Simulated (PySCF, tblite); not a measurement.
# C5H11ClGe: geometry, infrared bands and NMR shifts

Wanted: the infrared bands and NMR shifts of C5H11ClGe (`C=C[C@H](C)[GeH2][CH2]Cl`), by calculation.

The runs use tblite 0.8.0 and PySCF 2.14.0, with density-fitted response routines of our own; the level of theory stands in each step. All values are computed, except where a source is named. Atoms are numbered from 0 throughout.

## (1) The starting structure

18 atoms, charge 0, multiplicity 1; geometry from: force field or distance geometry start.

Bonds of the start (Å): C0–C1 1.32, C1–C2 1.50, C2–C3 1.52, C2–Ge4 1.93, Ge4–C5 1.93, C5–Cl6 1.78, C0–H7 1.08, C0–H8 1.09, C1–H9 1.11, C2–H10 1.09, C3–H11 1.13, C3–H12 1.08, C3–H13 1.11, Ge4–H14 1.55, Ge4–H15 1.55, C5–H16 1.12, C5–H17 1.12.

## (2) Relaxing the molecule with GFN2-xTB

Job settings and geometry (Å):

```
{"job": {"kind": "relax", "xc": "GFN2-xTB", "basis": "xTB"}, "charge": 0, "multiplicity": 1}
C     -0.862600     1.982500    -1.237700
C     -0.957400     1.079900    -0.284700
C     -0.477100    -0.329200    -0.497000
C     -1.701900    -1.203300    -0.300000
Ge     0.796900    -0.893700     0.842300
C      2.388100     0.192600     0.924700
Cl     3.456400    -0.004500    -0.482900
H     -0.466000     1.786500    -2.220900
H     -1.228400     2.979800    -0.988000
H     -1.374600     1.353200     0.712000
H     -0.058400    -0.478900    -1.495600
H     -1.288400    -2.229800    -0.057100
H     -2.358700    -1.250800    -1.153400
H     -2.205900    -0.871000     0.634300
H      0.059000    -0.885700     2.206400
H      1.180500    -2.358500     0.520500
H      2.956500    -0.139100     1.826800
H      2.133300     1.276200     1.038600
```

Command:

```bash
$ OMP_NUM_THREADS=1 python probes_run.py task.json out
```

The driver reads the jobs from task.json and runs them one after another.

**Question.** This job is followed by: GFN2-xTB harmonic vibrations, gas phase; GIAO PBE0/pcSseg-1 NMR shielding, non-relativistic, gas phase. What will the session give for the following? strongest single infrared mode (GFN2-xTB); zero-point energy (GFN2-xTB); 13C shifts against TMS (PBE0/pcSseg-1); 1H shifts against TMS (PBE0/pcSseg-1, means over atoms taken as alike); 73Ge shifts against GeMe4 (PBE0/pcSseg-1); 35Cl shifts against HCl (PBE0/pcSseg-1); surface potential, least and greatest.

As calculated:

| quantity | value |
| --- | --- |
| strongest single infrared mode (GFN2-xTB) | 1984 cm⁻¹, 491 km/mol |
| zero-point energy (GFN2-xTB) | 86.5 kcal/mol |
| 13C shifts against TMS (PBE0/pcSseg-1) | 149.2, 119.7, 32.1, 30.2, 19.1 ppm |
| 1H shifts against TMS (PBE0/pcSseg-1, means over atoms taken as alike) | 5.95, 5.59, 5.28, 4.05, 3.97, 3.20, 3.06, 2.68, 1.38 ppm |
| 73Ge shifts against GeMe4 (PBE0/pcSseg-1) | -129 ppm |
| 35Cl shifts against HCl (PBE0/pcSseg-1) | 24 ppm |
| surface potential, least and greatest | -0.75 V and 0.95 V |

Relaxing lowered the energy by 0.455 eV in 101 steps; the close pair that moved most is C2–Ge4, from 1.933 to 2.005 Å. No mode is imaginary among the 48: a minimum at this level. The strongest single mode, at 1984 cm⁻¹, moves mainly H15. Unscaled tight-binding wavenumbers are off by several per cent, some by more. Its intensities can rank the bands wrongly. C1 (alkene CH) lies farthest downfield among carbon, at 149.2 ppm; an sp2 carbon of a C=C bond. The most deshielded hydrogen is H9 (hydrogen on an alkene CH), at 5.95 ppm: attached to an sp2 carbon and in the plane of the double bond. At PBE0/pcSseg-1: The largest span, 258 ppm, is at Cl6, where the paramagnetic term is -221 ppm. Spin-orbit coupling is left out, which matters for shieldings and couplings at and beside the heavy atoms.

Wall time with 18 atoms in the input: PBE0/pcSseg-1 NMR shielding in PySCF, 57 s, on one thread of Intel Xeon Platinum 8375C. Time covers all that its run computed. The hosts were shared, so times are rough.
